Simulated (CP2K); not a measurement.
# SiCl3 (SMILES Cl[Si](Cl)Cl): UBLYP-D3(BJ)/DZVP-MOLOPT-SR-GTH (core potential), part 2 of 2

CP2K 2026.2. The steps go on from the part before.

## Step 3: The quartet at the same level

calc.inp reads:

```
&GLOBAL
   PROJECT_NAME calc
   RUN_TYPE ENERGY
   PRINT_LEVEL MEDIUM
&END GLOBAL

&FORCE_EVAL
   METHOD QUICKSTEP
   &DFT
      BASIS_SET_FILE_NAME BASIS_MOLOPT
      POTENTIAL_FILE_NAME GTH_POTENTIALS
      MULTIPLICITY 4
      LSD T
      &QS
         METHOD GPW
         EPS_DEFAULT 1.0E-10
      &END QS
      &MGRID
         CUTOFF 400
         REL_CUTOFF 50
         NGRIDS 4
      &END MGRID
      &POISSON
         PERIODIC NONE
         POISSON_SOLVER MULTIPOLE
      &END POISSON
      &SCF
         SCF_GUESS ATOMIC
         EPS_SCF 1.0E-05
         MAX_SCF 40
         &OT
            MINIMIZER DIIS
            PRECONDITIONER FULL_ALL
         &END OT
         &OUTER_SCF
            EPS_SCF 1.0E-05
            MAX_SCF 2
         &END OUTER_SCF
      &END SCF
      &XC
         &XC_FUNCTIONAL BLYP
         &END XC_FUNCTIONAL
         &VDW_POTENTIAL
            POTENTIAL_TYPE PAIR_POTENTIAL
            &PAIR_POTENTIAL
               TYPE DFTD3(BJ)
               PARAMETER_FILE_NAME dftd3.dat
               REFERENCE_FUNCTIONAL BLYP
               R_CUTOFF 15
            &END PAIR_POTENTIAL
         &END VDW_POTENTIAL
      &END XC
      &PRINT
         &MOMENTS
            PERIODIC F
            REFERENCE COM
            MAX_MOMENT 1
         &END MOMENTS
         &MO_CUBES
            NLUMO 2
            NHOMO -1
            WRITE_CUBE F
         &END MO_CUBES
         &HIRSHFELD OFF
         &END HIRSHFELD
      &END PRINT
   &END DFT
   &SUBSYS
      &CELL
         ABC 10.2 9 9.6
         PERIODIC NONE
      &END CELL
      &COORD
         UNIT bohr
         Cl    -2.8814544    -1.1179620     1.9466069
         Si     0.2193972     0.7358594     0.5869489
         Cl     3.2025189    -1.7079345     0.4138500
         Cl    -0.5404617     2.0898481    -2.9474058
      &END COORD
      &TOPOLOGY
         &CENTER_COORDINATES
         &END CENTER_COORDINATES
      &END TOPOLOGY
      &KIND Cl
         BASIS_SET DZVP-MOLOPT-SR-GTH-q7
         POTENTIAL GTH-BLYP-q7
      &END KIND
      &KIND Si
         BASIS_SET DZVP-MOLOPT-SR-GTH-q4
         POTENTIAL GTH-BLYP-q4
      &END KIND
   &END SUBSYS
&END FORCE_EVAL
```

Started as:

```
OMP_NUM_THREADS=1 cp2k.psmp calc.inp > calc.out
```

The log of the run:

```text
CP2K| version string:                                       CP2K version 2026.2
 CP2K| Input file name                                                  calc.inp

 GLOBAL| Basis set file name                                        BASIS_MOLOPT
 GLOBAL| Potential file name                                      GTH_POTENTIALS
 GLOBAL| Coordinate file name                                      __STD_INPUT__
 GLOBAL| Method name                                                        CP2K
 GLOBAL| Project name                                                       calc
 GLOBAL| Run type                                                         ENERGY
 GLOBAL| FFT library                                                       FFTW3
 GLOBAL| Diagonalization library                                       ScaLAPACK
 GLOBAL| Global print level                                               MEDIUM
 GLOBAL| Total number of message passing processes                             1
 GLOBAL| Number of threads for this process                                    1
 GLOBAL| CPU model name                     Intel(R) Xeon(R) Processor @ 2.70GHz

 CELL| Volume [angstrom^3]:                                           881.280000
 CELL| Vector a [angstrom]:      10.200     0.000     0.000   |a| =    10.200000
 CELL| Vector b [angstrom]:       0.000     9.000     0.000   |b| =     9.000000
 CELL| Vector c [angstrom]:       0.000     0.000     9.600   |c| =     9.600000
 CELL| Angle (b,c), alpha [degree]:                                    90.000000
 CELL| Angle (a,c), beta  [degree]:                                    90.000000
 CELL| Angle (a,b), gamma [degree]:                                    90.000000
 CELL| Numerically orthorhombic:                                             YES
 CELL| Periodicity                                                          NONE

 GENERATE|  Preliminary Number of Bonds generated:                             0
 GENERATE|  Achieved consistency in connectivity generation.

 PW_GRID| Information for grid number                                          1
 PW_GRID| Cutoff [a.u.]                                                     30.6
 PW_GRID| spherical cutoff:                                                   NO
 PW_GRID|   Bounds   1              0      49                Points:          50
 PW_GRID|   Bounds   2              0      49                Points:          50
 PW_GRID|   Bounds   3              0      49                Points:          50
 PW_GRID| Volume element (a.u.^3)  0.4758E-01     Volume (a.u.^3)      5947.1723
 PW_GRID| Grid span                                                    HALFSPACE

 DFT| Spin unrestricted (spin-polarized) Kohn-Sham calculation               UKS
 DFT| Multiplicity                                                             4
 DFT| Number of spin states                                                    2
 DFT| Charge                                                                   0
 DFT| Self-interaction correction (SIC)                                       NO
 DFT| Cutoffs: density                                              1.000000E-10
 DFT|          gradient                                             1.000000E-10
 DFT|          tau                                                  1.000000E-10
 DFT|          cutoff_smoothing_range                               0.000000E+00
 DFT| XC density smoothing                                                  NONE
 DFT| XC derivatives                                                          PW

 FUNCTIONAL| BECKE88:
 FUNCTIONAL| LYP:

 vdW POTENTIAL|                                                   Pair Potential
 vdW POTENTIAL|          DFT-D3 (Version 3.1)
 vdW POTENTIAL|          Potential Form: S. Grimme et al, JCP 132: 154104 (2010)
 vdW POTENTIAL|          BJ Damping: S. Grimme et al, JCC 32: 1456 (2011)
 vdW POTENTIAL|          Cutoff Radius [Bohr]:                             28.35
 vdW POTENTIAL|          s6 Scaling Factor:                               1.0000
 vdW POTENTIAL|          a1 Damping Factor:                               0.4298
 vdW POTENTIAL|          s8 Scaling Factor:                               2.6996
 vdW POTENTIAL|          a2 Damping Factor:                               4.2359
 vdW POTENTIAL|          Cutoff for CN calculation:                   0.1000E-05

 QS| Method:                                                                 GPW
 QS| Density plane wave grid type                        NON-SPHERICAL FULLSPACE
 QS| Number of grid levels:                                                    4
 QS| Density cutoff [a.u.]:                                                200.0
 QS| Multi grid cutoff [a.u.]: 1) grid level                               200.0
 QS|                           2) grid level                                66.7
 QS|                           3) grid level                                22.2
 QS|                           4) grid level                                 7.4
 QS| Grid level progression factor:                                          3.0
 QS| Relative density cutoff [a.u.]:                                        25.0
 QS| Interaction thresholds: eps_pgf_orb:                                1.0E-05
 QS|                         eps_filter_matrix:                          0.0E+00
 QS|                         eps_core_charge:                            1.0E-12
 QS|                         eps_rho_gspace:                             1.0E-10
 QS|                         eps_rho_rspace:                             1.0E-10
 QS|                         eps_gvg_rspace:                             1.0E-05
[... 147 lines left out ...]
  Step     Update method      Time    Convergence         Total energy    Change
[... 3 lines left out ...]
  Decoupling Energy:                                               0.0020512028
[... 3 lines left out ...]
  Decoupling Energy:                                               0.0002479476
[... 3 lines left out ...]
  Decoupling Energy:                                               0.0002546333
[... 3 lines left out ...]
  Decoupling Energy:                                               0.0002170220
[... 3 lines left out ...]
  Decoupling Energy:                                               0.0002050674
[... 3 lines left out ...]
  Decoupling Energy:                                               0.0002069778
[... 3 lines left out ...]
  Decoupling Energy:                                               0.0002073335
[... 3 lines left out ...]
  Decoupling Energy:                                               0.0002053307
[... 3 lines left out ...]
  Decoupling Energy:                                               0.0002024956
[... 3 lines left out ...]
  Decoupling Energy:                                               0.0001984567
[... 3 lines left out ...]
  Decoupling Energy:                                               0.0001930684
[... 3 lines left out ...]
  Decoupling Energy:                                               0.0001864506
[... 3 lines left out ...]
  Decoupling Energy:                                               0.0002998792
[... 3 lines left out ...]
  Decoupling Energy:                                               0.0002039594
[... 3 lines left out ...]
  Decoupling Energy:                                               0.0001715631
[... 3 lines left out ...]
  Decoupling Energy:                                               0.0001555779
[... 3 lines left out ...]
  Decoupling Energy:                                               0.0001402399
[... 3 lines left out ...]
  Decoupling Energy:                                               0.0001499288
[... 3 lines left out ...]
  Decoupling Energy:                                               0.0001447908
[... 3 lines left out ...]
  Decoupling Energy:                                               0.0001500823
[... 12 lines left out ...]
  Hartree energy:                                              46.84195978808595
[... 1 line left out ...]
  Dispersion energy:                                           -0.01404426072877
[... 3 lines left out ...]
  outer SCF iter =    1 RMS gradient =   0.82E-03 energy =        -48.5423354378
[... 14 lines left out ...]
  Decoupling Energy:                                               0.0001474144
[... 3 lines left out ...]
  Decoupling Energy:                                               0.0001498984
[... 3 lines left out ...]
  Decoupling Energy:                                               0.0001525416
[... 3 lines left out ...]
  Decoupling Energy:                                               0.0001562072
[... 3 lines left out ...]
  Decoupling Energy:                                               0.0001586606
[... 3 lines left out ...]
  Decoupling Energy:                                               0.0001598395
[... 3 lines left out ...]
  Decoupling Energy:                                               0.0001607861
[... 3 lines left out ...]
  Decoupling Energy:                                               0.0001619127
[... 3 lines left out ...]
  Decoupling Energy:                                               0.0001626570
[... 3 lines left out ...]
  Decoupling Energy:                                               0.0001634705
[... 3 lines left out ...]
  Decoupling Energy:                                               0.0001638379
[... 1 line left out ...]
  Decoupling Energy:                                               0.0001640422
    22 OT DIIS     0.15E+00    3.9     0.00002427       -48.5454696861 -4.35E-06
  Decoupling Energy:                                               0.0001641784
    23 OT DIIS     0.15E+00    4.1     0.00001866       -48.5454716046 -1.92E-06
  Decoupling Energy:                                               0.0001643171
    24 OT DIIS     0.15E+00    5.0     0.00001219       -48.5454723688 -7.64E-07
  Decoupling Energy:                                               0.0001644328
    25 OT DIIS     0.15E+00    4.3     0.00000888       -48.5454727309 -3.62E-07

  *** SCF run converged in    25 steps ***

  Electronic density on regular grids:        -25.0000000000       -0.0000000000
  Core density on regular grids:               24.9999999975       -0.0000000025
  Total charge density on r-space grids:       -0.0000000025
  Total charge density g-space grids:          -0.0000000025

  Overlap energy of the core charge distribution:               0.00000000299330
  Self energy of the core charge distribution:               -111.39929582023881
  Core Hamiltonian energy:                                     25.85510595873813
  Hartree energy:                                              46.83108761153719
  Exchange-correlation energy:                                 -9.81832622317300
  Dispersion energy:                                           -0.01404426072877

  Total energy:                                               -48.54547273087196

  outer SCF iter =    2 RMS gradient =   0.89E-05 energy =        -48.5454727309
  outer SCF loop converged in   2 iterations or   65 steps

  Integrated spin density:                                          3.0000000000
  Integrated absolute spin density:                                 3.0079670116
  Ideal and single determinant S**2 :                    3.750000       3.754113

 !-----------------------------------------------------------------------------!
                     Mulliken Population Analysis

 #  Atom  Element  Kind  Atomic population (alpha,beta) Net charge  Spin moment
       1     Cl       1         3.754747     3.234866     0.010387     0.519881
       2     Si       2         2.733329     1.301776    -0.035105     1.431553
       3     Cl       1         3.755509     3.233095     0.011396     0.522414
       4     Cl       1         3.756415     3.230263     0.013322     0.526152
 # Total charge and spin       14.000000    11.000000    -0.000000     3.000000

 !-----------------------------------------------------------------------------!

 ELECTRIC/MAGNETIC MOMENTS
  Reference Point [Bohr]              9.46504816      8.27243618      9.53892034
  Charges
    Electronic=    -25.00000000    Core=    25.00000000    Total=    -0.00000000
  Dipoles are based on the traditional operator.
  Dipole moment [Debye]
    X=  0.6264711E-01 Y=  0.2176952E+00 Z=  0.1522078E+00  Total=      0.2729158

  Eigenvalues of the occupied subspace spin            1
 ---------------------------------------------
      -0.80299342     -0.77638258     -0.77623625     -0.47990020
      -0.38816825     -0.38813244     -0.34278994     -0.33676117
      -0.33654043     -0.31077695     -0.30157619     -0.30144502
      -0.20136556     -0.02361204
 Fermi Energy [eV] :   -0.642516

  Eigenvalues of the occupied subspace spin            2
 ---------------------------------------------
      -0.77979891     -0.75368428     -0.75362654     -0.44972872
      -0.36917535     -0.36914778     -0.32272753     -0.31111880
      -0.31104081     -0.28753582     -0.28747298
 Fermi Energy [eV] :   -7.822538

  Using OT eigensolver for additional unoccupied orbitals spin            1
  Lowest Eigenvalues of the unoccupied subspace spin            1
 -----------------------------------------------------
 OT| Eigensolver reached convergence in 71 iterations
      -0.01048521     -0.01041627

  Using OT eigensolver for additional unoccupied orbitals spin            2
  Lowest Eigenvalues of the unoccupied subspace spin            2
 -----------------------------------------------------
 OT| Eigensolver reached convergence in 79 iterations
      -0.27918140     -0.13203236

 HOMO - LUMO gap [eV] :    0.357199
 HOMO - LUMO gap [eV] :    0.225625

 ENERGY| Total FORCE_EVAL ( QS ) energy [hartree]            -48.545472730871964

 MEMORY| Estimated peak process memory [MiB]                                1061

 -------------------------------------------------------------------------------
 ----                             MULTIGRID INFO                            ----
 -------------------------------------------------------------------------------
 count for grid        1:           1233          cutoff [a.u.]          200.00
 count for grid        2:           3234          cutoff [a.u.]           66.67
 count for grid        3:           1877          cutoff [a.u.]           22.22
 count for grid        4:            364          cutoff [a.u.]            7.41
 total gridlevel count  :           6708

 -------------------------------------------------------------------------------
 -                                                                             -
 -                                T I M I N G                                  -
 -                                                                             -
 -------------------------------------------------------------------------------
 SUBROUTINE                       CALLS  ASD         SELF TIME        TOTAL TIME
                                MAXIMUM       AVERAGE  MAXIMUM  AVERAGE  MAXIMUM
 CP2K                                 1  1.0    0.068    0.068  307.666  307.666
 qs_energies                          1  2.0    0.000    0.000  306.242  306.242
 scf_env_do_scf                       1  3.0    0.001    0.001  303.527  303.527
 scf_env_do_scf_inner_loop           65  4.0    0.017    0.017  292.757  292.757
 qs_ks_update_qs_env                 67  5.0    0.002    0.002  254.013  254.013
 rebuild_ks_matrix                   65  6.0    0.000    0.000  254.000  254.000
 qs_ks_build_kohn_sham_matrix        65  7.0    0.029    0.029  253.999  253.999
 qs_vxc_create                       65  8.0    0.005    0.005  202.220  202.220
 xc_vxc_pw_create                    65  9.0    5.771    5.771  202.215  202.215
 fft_wrap_pw1pw2                   2156 10.4    0.099    0.099  190.172  190.172
 fft_wrap_pw1pw2_200               1370 11.9    4.112    4.112  184.754  184.754
 xc_pw_derive                       780 11.0    0.034    0.034  129.580  129.580
 xc_rho_set_and_dset_create          65 10.0   11.237   11.237   99.509   99.509
 xc_pw_divergence                   130 10.0    0.019    0.019   91.961   91.961
 fft3d_s                           2157 12.4   85.991   85.991   86.047   86.047
 -------------------------------------------------------------------------------

 -------------------------------------------------------------------------------
```

It took 5.2 min on 1 thread of Intel Xeon at 2.70GHz, shared host; peak memory 1 GiB.

## Step 4: Summary of results

This closing draws on all 2 parts.

At UBLYP-D3(BJ)/DZVP-MOLOPT-SR-GTH (core potential):

| quantity | value |
| --- | --- |
| doublet: total energy | -48.79739 Eh |
| doublet: dipole moment | 0.50 D |
| doublet: HOMO energy (highest over α and β) | -5.56 eV |
| doublet: LUMO energy (lowest over α and β) | -3.86 eV |
| doublet: dispersion energy | -36.87 kJ/mol |
| doublet: ⟨S²⟩ | 0.752 |
| quartet: total energy | -48.54547 Eh |
| quartet: dipole moment | 0.27 D |
| quartet: HOMO energy (highest over α and β) | -0.64 eV |
| quartet: dispersion energy | -36.87 kJ/mol |
| quartet: ⟨S²⟩ | 3.754 |
| vertical energy of the quartet above the doublet | 6.855 eV |

In words: At this shape the quartet lies 6.85 eV (661 kJ/mol) above the doublet.
